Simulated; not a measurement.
**WSe: energy against volume**

The task, for WSe: follow energy and moments against volume.

Computed with an electronic-structure code (DFT PBEsol, scalar-relativistic, plane waves, PAW, unless a step's input says otherwise).

## (1) The starting structure

The structure is hexagonal, space group P6_3/mmc (No. 194). The conventional cell has a = 3.104 Å, b = 3.104 Å, c = 7.637 Å, α = 90.00°, β = 90.00°, γ = 120.00°. W (site symmetry -3m) is surrounded by 6 Se at 2.62 Å. Se (site symmetry -6m2) has 6 W at 2.62 Å as nearest neighbours.

Coordinates:

```cif
data_structure
_symmetry_space_group_name_H-M 'P 1'
_symmetry_Int_Tables_number 1
_cell_length_a 3.1037
_cell_length_b 3.1037
_cell_length_c 7.6369
_cell_angle_alpha 90.000
_cell_angle_beta 90.000
_cell_angle_gamma 120.000
_cell_volume 63.71
loop_
_atom_site_label
_atom_site_type_symbol
_atom_site_fract_x
_atom_site_fract_y
_atom_site_fract_z
_atom_site_occupancy
W1 W 0.00000 0.00000 0.00000 1
W2 W 0.00000 0.00000 0.50000 1
Se1 Se 0.33333 0.66667 0.25000 1
Se2 Se 0.66667 0.33333 0.75000 1
```

It is the result of an earlier relaxation at this level (volume 15.93 Å³/atom; gap on the mesh: none (metal)).

The structure is invented: a known structure type filled with these elements, not a reported compound.

## (2) V/V0 = 1.06, start: large parallel starting moments

input.yaml

```yaml
crystal:
  lattice:
    - [3.1645535152, 0.0, 0.0]
    - [-1.5822767576, 2.7405837358, 0.0]
    - [0.0, 0.0, 7.7867139747]
  atoms:
    - { symbol: W, position: [0.0, 0.0, 0.0], spin: 2.5 }
    - { symbol: W, position: [0.0, 0.0, 0.5], spin: 2.5 }
    - { symbol: Se, position: [0.3333333333, 0.6666666667, 0.25] }
    - { symbol: Se, position: [0.6666666667, 0.3333333333, 0.75] }
basis:
  ecutwfc: 420
kpoints:
  mp_grid: { grid: [18, 18, 6] }
hamiltonian:
  xc: pbesol
scf:
  occupations: { method: gaussian, width: 0.1 }
  lower_state_search: "off"
output:
  forces: true
  stress: true
  eigenvalues: true
  populations: true
magnetization:
  spin_polarized: true
```

Run with:

```console
$ dft run input.yaml --threads 1 --pin off --max-ram 2560MiB --backend cpu --events-out ev --progress --plain --runs-dir out
```

What it wrote (excerpt; [...] marks lines left out):

```text
Warning: RAYON_NUM_THREADS=1 ignored (pool sized by the plan → 1); use --threads N
[...]
Pseudopotentials: kind: paw
Pseudopotential: W, paw, valence charge 14, recommended cutoff 420 eV (normal), W.paw
Pseudopotential: Se, paw, valence charge 16, recommended cutoff 420 eV (normal), Se.paw
Functional definition: PBEsol
[...]
Crystal: 4 atoms, lattice volume = 67.532 Å³
Basis set: ecut = 420 eV, 1299 PW (Γ), exchange–correlation on 48×48×108 points (8 copies of the dense FFT grid, shifted against one another)
Bands: 39, of which v1, the nominal top of the filled ones, is band 30 counted from 1 (29 counted from 0)
Symmetry: 24 space group operations
Space group: P63/mmc (ITA 194), of the structure as read, at distance tolerance 4.1e-5 Å
Magnetic group: BNS 194.263 (UNI 1493), of the structure as read, at distance tolerance 4.1e-5 Å
k-points: 148 of 1944
[...]
Starting moments: Σ|m| = 5 μB on 2 of 4 sites
[...]
SCF iter   1: F=—  HF=-31358.952205 eV  |F-HF|=—  |Δ(HF+E_count)|=         —  Δρ=7.11e-2 (↑7.11e-2 ↓6.45e-2)  dr2=5.80e-1  dr2_m=2.73e0  M=1.829 μB ∫|m|=1.973 μB  β_m=0.30  ethr=9.67e-4  ⟨swp⟩=1.0  Hψ=58991  notcnv=0
[...]
spin=Collinear: Kerker preconditioning applied to the charge; magnetization (m = ρ↑ − ρ↓) channel mixes plain (no charge-response kernel on spin).
[...]
spin-set hold released at iteration 8 (site moments contracting): the magnetisation degrees of freedom join the quasi-Newton model from the next iteration; the mixer history was flushed
[...]
SCF iter  16: F=-31359.770008 eV  HF=-31359.770008 eV  |F-HF|=5.09e-11  |Δ(HF+E_count)|=   1.56e-9  Δρ=5.20e-7 (↑4.85e-7 ↓5.20e-7)  dr2=4.06e-10  dr2_m=4.34e-11  M=0.000 μB ∫|m|=0.000 μB  ethr=1.27e-11  ⟨swp⟩=2.0  Hψ=32070  notcnv=0
WARN: the starting moments were not kept: the SCF closed with an absolute magnetisation of 1.1e-5 μB, where they sum to 5 μB in size (2 sites). That is at most 0.1 of that sum. Measured as dr2_m measures the in/out step, that magnetisation stands 1.2e-11 eV from none, at or under the [...]
SCF converged after 16 iterations
Magnetization: 0.0000 μB (30.0000 up, 30.0000 down)
Absolute magnetization: 0.0000 μB (∫|ρ↑−ρ↓|, with the PAW one-centre terms)
Spin contamination: 0.0000 ħ² per cell (⟨S²⟩ above its minimum at these occupations)
Per-site moments (μB) at R_I (Å): [(3.4478351347769054e-6, 1.1012815378452454), (3.4478351347608546e-6, 1.1012815378452454), (7.22010106034229e-7, 1.1012815378452454), (7.220101058257888e-7, 1.1012815378452454)]
Free energy (F): -31359.770008 eV
[...]
E sigma→0 (E₀):  -31359.760879 eV
Entropy (-TS):   -0.018259 eV (-4.565 meV/atom)
Fermi energy:    18.321474 eV
[...]
--- Forces (eV/Å), atoms counted from 1 ---
  atom   1  W     -0.00000000    -0.00000000     0.00000000
  atom   2  W      0.00000000     0.00000000     0.00000000
  atom   3  Se     0.00000000    -0.00000000     0.00000000
  atom   4  Se     0.00000000     0.00000000     0.00000000
[...]
--- Stress (GPa, compression-positive) ---
       -9.772238      -0.000000       0.000000
        0.000000      -9.772238       0.000000
        0.000000       0.000000     -11.678219
  P = ⅓ Tr σ = -10.4076 GPa (-104.076 kbar)
--- Band table (eV; the first three rows and the last of 296) ---
[...]
--- Löwdin populations: 4 sites ---
  site symbol       q [e]    m [muB]
     0      W     13.8585     0.0000
     1      W     13.8585     0.0000
     2     Se     15.9658     0.0000
     3     Se     15.9658     0.0000
  spilling = 0.005859 (of n_electrons = 60.000000)
```

It took 85 s on 1 thread of Intel Xeon at 2.70GHz, shared host; peak memory 0.75 GiB.

This run gives -7839.9402 eV/atom at zero smearing, pressure -10.41 GPa and no gap on the mesh. The moments have vanished. The log warns that the starting moments were lost.

## (3) V/V0 = 1.12, start: large parallel starting moments

Edit input.yaml of step 2 so:

```diff
@@ -2,5 +2,5 @@
   lattice:
-    - [3.1645535152, 0.0, 0.0]
-    - [-1.5822767576, 2.7405837358, 0.0]
-    - [0.0, 0.0, 7.7867139747]
+    - [3.2231696388, 0.0, 0.0]
+    - [-1.6115848194, 2.7913467879, 0.0]
+    - [0.0, 0.0, 7.9309450601]
   atoms:
```

Run with:

```console
$ dft run input.yaml --threads 1 --pin off --max-ram 2560MiB --backend cpu --events-out ev --progress --plain --runs-dir out
```

What it wrote (excerpt; [...] marks lines left out):

```text
Warning: RAYON_NUM_THREADS=1 ignored (pool sized by the plan → 1); use --threads N
[...]
[... 4 set-up lines as earlier in the session ...]
[...]
Crystal: 4 atoms, lattice volume = 71.355 Å³
Basis set: ecut = 420 eV, 1395 PW (Γ), exchange–correlation on 48×48×108 points (8 copies of the dense FFT grid, shifted against one another)
Bands: 39, of which v1, the nominal top of the filled ones, is band 30 counted from 1 (29 counted from 0)
[... 2 set-up lines as earlier in the session ...]
Magnetic group: BNS 194.263 (UNI 1493), of the structure as read, at distance tolerance 4.1e-5 Å
k-points: 148 of 1944
[...]
Starting moments: Σ|m| = 5 μB on 2 of 4 sites
[...]
WARN: the starting moments were not kept: the SCF closed with an absolute magnetisation of 5.6e-6 μB, where they sum to 5 μB in size (2 sites). That is at most 0.1 of that sum. Measured as dr2_m measures the in/out step, that magnetisation stands 4.7e-12 eV from none, at or under the [...]
Per-site moments (μB) at R_I (Å): [(-1.9297487246450876e-6, 1.1216802621494055), (-1.9297487246754106e-6, 1.1216802621494053), (-6.231312118502143e-8, 1.1216802621494055), (-6.231312066038031e-8, 1.1216802621494053)]
Free energy (F): -31359.428610 eV
[...]
E sigma→0 (E₀):  -31359.418284 eV
Entropy (-TS):   -0.020651 eV (-5.163 meV/atom)
Fermi energy:    17.102451 eV
[...]
--- Forces (eV/Å), atoms counted from 1 ---
  atom   1  W      0.00000000    -0.00000000     0.00000000
  atom   2  W      0.00000000     0.00000000     0.00000000
  atom   3  Se     0.00000000    -0.00000000    -0.00000000
  atom   4  Se     0.00000000     0.00000000     0.00000000
[...]
--- Stress (GPa, compression-positive) ---
      -16.752033      -0.000000      -0.000000
        0.000000     -16.752033      -0.000000
       -0.000000      -0.000000     -19.847280
  P = ⅓ Tr σ = -17.7838 GPa (-177.838 kbar)
--- Band table (eV; the first three rows and the last of 296) ---
[...]
--- Löwdin populations: 4 sites ---
  site symbol       q [e]    m [muB]
     0      W     13.8191    -0.0000
     1      W     13.8191    -0.0000
     2     Se     16.0081    -0.0000
     3     Se     16.0081    -0.0000
  spilling = 0.005760 (of n_electrons = 60.000000)
```

Wall time 2 min (1 thread of Intel Xeon at 2.70GHz, shared host); peak memory 0.77 GiB.

Read-out: -7839.8546 eV/atom at zero smearing, pressure -17.78 GPa and no gap on the mesh. The moments have vanished. The log warns that the starting moments were lost.

## (4) V/V0 = 1.2, start: large parallel starting moments

Edit input.yaml of step 3 so:

```diff
@@ -2,5 +2,5 @@
   lattice:
-    - [3.2231696388, 0.0, 0.0]
-    - [-1.6115848194, 2.7913467879, 0.0]
-    - [0.0, 0.0, 7.9309450601]
+    - [3.2981538057, 0.0, 0.0]
+    - [-1.6490769028, 2.8562849813, 0.0]
+    - [0.0, 0.0, 8.1154514233]
   atoms:
@@ -24,2 +24,6 @@
   populations: true
+  write_density: true
+  write_potential: true
+  elf: true
+  volumetric_format: npy
 magnetization:
```

Run with:

```console
$ dft run input.yaml --threads 1 --pin off --max-ram 2560MiB --backend cpu --events-out ev --progress --plain --runs-dir out
```

What it wrote (excerpt; [...] marks lines left out):

```text
Warning: RAYON_NUM_THREADS=1 ignored (pool sized by the plan → 1); use --threads N
[...]
[... 4 set-up lines as earlier in the session ...]
[...]
Crystal: 4 atoms, lattice volume = 76.451 Å³
Basis set: ecut = 420 eV, 1515 PW (Γ), exchange–correlation on 48×48×120 points (8 copies of the dense FFT grid, shifted against one another)
Bands: 39, of which v1, the nominal top of the filled ones, is band 30 counted from 1 (29 counted from 0)
[... 1 set-up line as earlier in the session ...]
Space group: P63/mmc (ITA 194), of the structure as read, at distance tolerance 4.2e-5 Å
Magnetic group: BNS 194.263 (UNI 1493), of the structure as read, at distance tolerance 4.2e-5 Å
k-points: 148 of 1944
[...]
Starting moments: Σ|m| = 5 μB on 2 of 4 sites
[...]
WARN: the starting moments were not kept: the SCF closed with an absolute magnetisation of 8.9e-6 μB, where they sum to 5 μB in size (2 sites). That is at most 0.1 of that sum. Measured as dr2_m measures the in/out step, that magnetisation stands 6.9e-12 eV from none, at or under the [...]
Per-site moments (μB) at R_I (Å): [(-1.2225217306203904e-6, 1.147775153018825), (-1.2225217307238148e-6, 1.147775153018825), (-9.5036489887893e-7, 1.147775153018825), (-9.503648989608433e-7, 1.147775153018825)]
Free energy (F): -31358.750893 eV
[...]
E sigma→0 (E₀):  -31358.738835 eV
Entropy (-TS):   -0.024117 eV (-6.029 meV/atom)
Fermi energy:    15.652916 eV
[...]
--- Forces (eV/Å), atoms counted from 1 ---
  atom   1  W      0.00000000    -0.00000000    -0.00000000
  atom   2  W      0.00000000     0.00000000     0.00000000
  atom   3  Se     0.00000000    -0.00000000    -0.00000000
  atom   4  Se    -0.00000000     0.00000000     0.00000000
[...]
--- Stress (GPa, compression-positive) ---
      -22.963328       0.000000      -0.000000
        0.000000     -22.963328      -0.000000
       -0.000000      -0.000000     -26.964003
  P = ⅓ Tr σ = -24.2969 GPa (-242.969 kbar)
--- Band table (eV; the first three rows and the last of 296) ---
[...]
--- Löwdin populations: 4 sites ---
  site symbol       q [e]    m [muB]
     0      W     13.7737    -0.0000
     1      W     13.7737    -0.0000
     2     Se     16.0574    -0.0000
     3     Se     16.0574    -0.0000
  spilling = 0.005631 (of n_electrons = 60.000000)
```

It took 1.9 min on 1 thread of Intel Xeon at 2.70GHz, shared host; peak memory 0.8 GiB.

Per atom:

```tsv
atom	Löwdin electrons
W1	13.77
W2	13.77
Se3	16.06
Se4	16.06
```

The Löwdin counts miss 0.34 of the 60 electrons, which the atomic orbitals do not span, so they are no charges.

Density in a lattice plane of the grid's cell (edges 3.30 and 8.12 Å, at 0.000 of the third edge), which holds W.

Ten even steps from ' ' (0.12 e/Å³) to '@' (5.29 e/Å³):
```
@@%%--          --%%
--::              ::
                    
                    
                    
                    
                    
--::              ::
@@%%--          --%%
##@@++..      ..++@@
@@%%--          --%%
--::              ::
                    
                    
                    
                    
                    
--::              ::
@@%%--          --%%
**@@++..      ..++@@
```
Columns run along the first of these edges and rows up along the second, over one cell in 10 and 20 even steps from the bottom left corner. Atoms in the plane (fractional): W at (0.00, 0.00), W at (0.00, 0.50).

ELF in the same plane.

Ten even steps from '0' (0.00) to '9' (0.72):
```
8973343379
8632444236
2235777532
1247999742
1248999842
1247999742
3235777532
8632444236
7973343379
0694454496
7973343379
8632444236
3235777532
1247999742
1248999842
1247999742
2235777532
8632444236
8973343379
0594454495
```
Columns run along the first of these edges and rows up along the second, over one cell in 10 and 20 even steps from the bottom left corner. Atoms in the plane (fractional): W at (0.00, 0.00), W at (0.00, 0.50).

Both are smooth fields of the valence electrons: close to the nuclei they are not physical.

Maxima of ELF outside the ion cores: 0.80 in the shell around Se, 0.8 Å from Se.

Result: -7839.6847 eV/atom at zero smearing, pressure -24.30 GPa and no gap on the mesh. The moments have vanished. The log warns that the starting moments were lost.

## (5) V/V0 = 1.3, start: large parallel starting moments

Edit input.yaml of step 4 so:

```diff
@@ -2,5 +2,5 @@
   lattice:
-    - [3.2981538057, 0.0, 0.0]
-    - [-1.6490769028, 2.8562849813, 0.0]
-    - [0.0, 0.0, 8.1154514233]
+    - [3.3873359658, 0.0, 0.0]
+    - [-1.6936679829, 2.9335189975, 0.0]
+    - [0.0, 0.0, 8.3348934296]
   atoms:
@@ -24,6 +24,2 @@
   populations: true
-  write_density: true
-  write_potential: true
-  elf: true
-  volumetric_format: npy
 magnetization:
```

Run with:

```console
$ dft run input.yaml --threads 1 --pin off --max-ram 2560MiB --backend cpu --events-out ev --progress --plain --runs-dir out
```

What it wrote (excerpt; [...] marks lines left out):

```text
Warning: RAYON_NUM_THREADS=1 ignored (pool sized by the plan → 1); use --threads N
[...]
[... 4 set-up lines as earlier in the session ...]
[...]
Crystal: 4 atoms, lattice volume = 82.822 Å³
Basis set: ecut = 420 eV, 1623 PW (Γ), exchange–correlation on 48×48×120 points (8 copies of the dense FFT grid, shifted against one another)
Bands: 39, of which v1, the nominal top of the filled ones, is band 30 counted from 1 (29 counted from 0)
[... 1 set-up line as earlier in the session ...]
Space group: P63/mmc (ITA 194), of the structure as read, at distance tolerance 4.4e-5 Å
Magnetic group: BNS 194.263 (UNI 1493), of the structure as read, at distance tolerance 4.4e-5 Å
k-points: 148 of 1944
[...]
Starting moments: Σ|m| = 5 μB on 2 of 4 sites
[...]
WARN: the starting moments were not kept: the SCF closed with an absolute magnetisation of 2.0e-5 μB, where they sum to 5 μB in size (2 sites). That is at most 0.1 of that sum. Measured as dr2_m measures the in/out step, that magnetisation stands 5.0e-11 eV from none, at or under the [...]
Per-site moments (μB) at R_I (Å): [(-7.092444668206351e-6, 1.1788110214134893), (-7.092444668252397e-6, 1.1788110214134893), (6.208950507322048e-7, 1.1788110214134893), (6.208950508988119e-7, 1.1788110214134893)]
Free energy (F): -31357.683170 eV
[...]
E sigma→0 (E₀):  -31357.668793 eV
Entropy (-TS):   -0.028754 eV (-7.189 meV/atom)
Fermi energy:    14.074090 eV
[...]
--- Forces (eV/Å), atoms counted from 1 ---
  atom   1  W      0.00000000     0.00000000    -0.00000000
  atom   2  W      0.00000000    -0.00000000     0.00000000
  atom   3  Se     0.00000000    -0.00000000    -0.00000000
  atom   4  Se    -0.00000000     0.00000000     0.00000000
[...]
--- Stress (GPa, compression-positive) ---
      -27.370900       0.000000      -0.000000
        0.000000     -27.370900      -0.000000
       -0.000000      -0.000000     -31.909009
  P = ⅓ Tr σ = -28.8836 GPa (-288.836 kbar)
--- Band table (eV; the first three rows and the last of 296) ---
[...]
--- Löwdin populations: 4 sites ---
  site symbol       q [e]    m [muB]
     0      W     13.7265    -0.0000
     1      W     13.7265    -0.0000
     2     Se     16.1093     0.0000
     3     Se     16.1093     0.0000
  spilling = 0.005472 (of n_electrons = 60.000000)
```

Wall time 2.3 min (1 thread of Intel Xeon at 2.70GHz, shared host); peak memory 0.83 GiB.

Read-out: -7839.4172 eV/atom at zero smearing, pressure -28.88 GPa and no gap on the mesh. The moments have vanished. The log warns that the starting moments were lost.

## (6) The sweep of the volume side by side

The cell is scaled evenly at fixed fractional positions; V0 is the volume of the base cell. Start: large parallel starting moments.

```tsv
V/V0	energy above the lowest (meV/atom)	pressure (GPa)
1.06	0.00	-10.4
1.12	85.6	-17.8
1.20	256	-24.3
1.30	523	-28.9
```

## (7) Summary of results

| quantity | value |
| --- | --- |
| lowest point, start “large parallel starting moments” | V/V0 = 1.06 |

**Reading.** For the start “large parallel starting moments” the lowest point lies at V/V0 = 1.06, the smallest volume tried; all points are expanded cells, and the minimum lies below them. From this start no run keeps a moment; that shows where this start leads, and other orders were not tried at these volumes. The runs treat W without spin-orbit coupling.
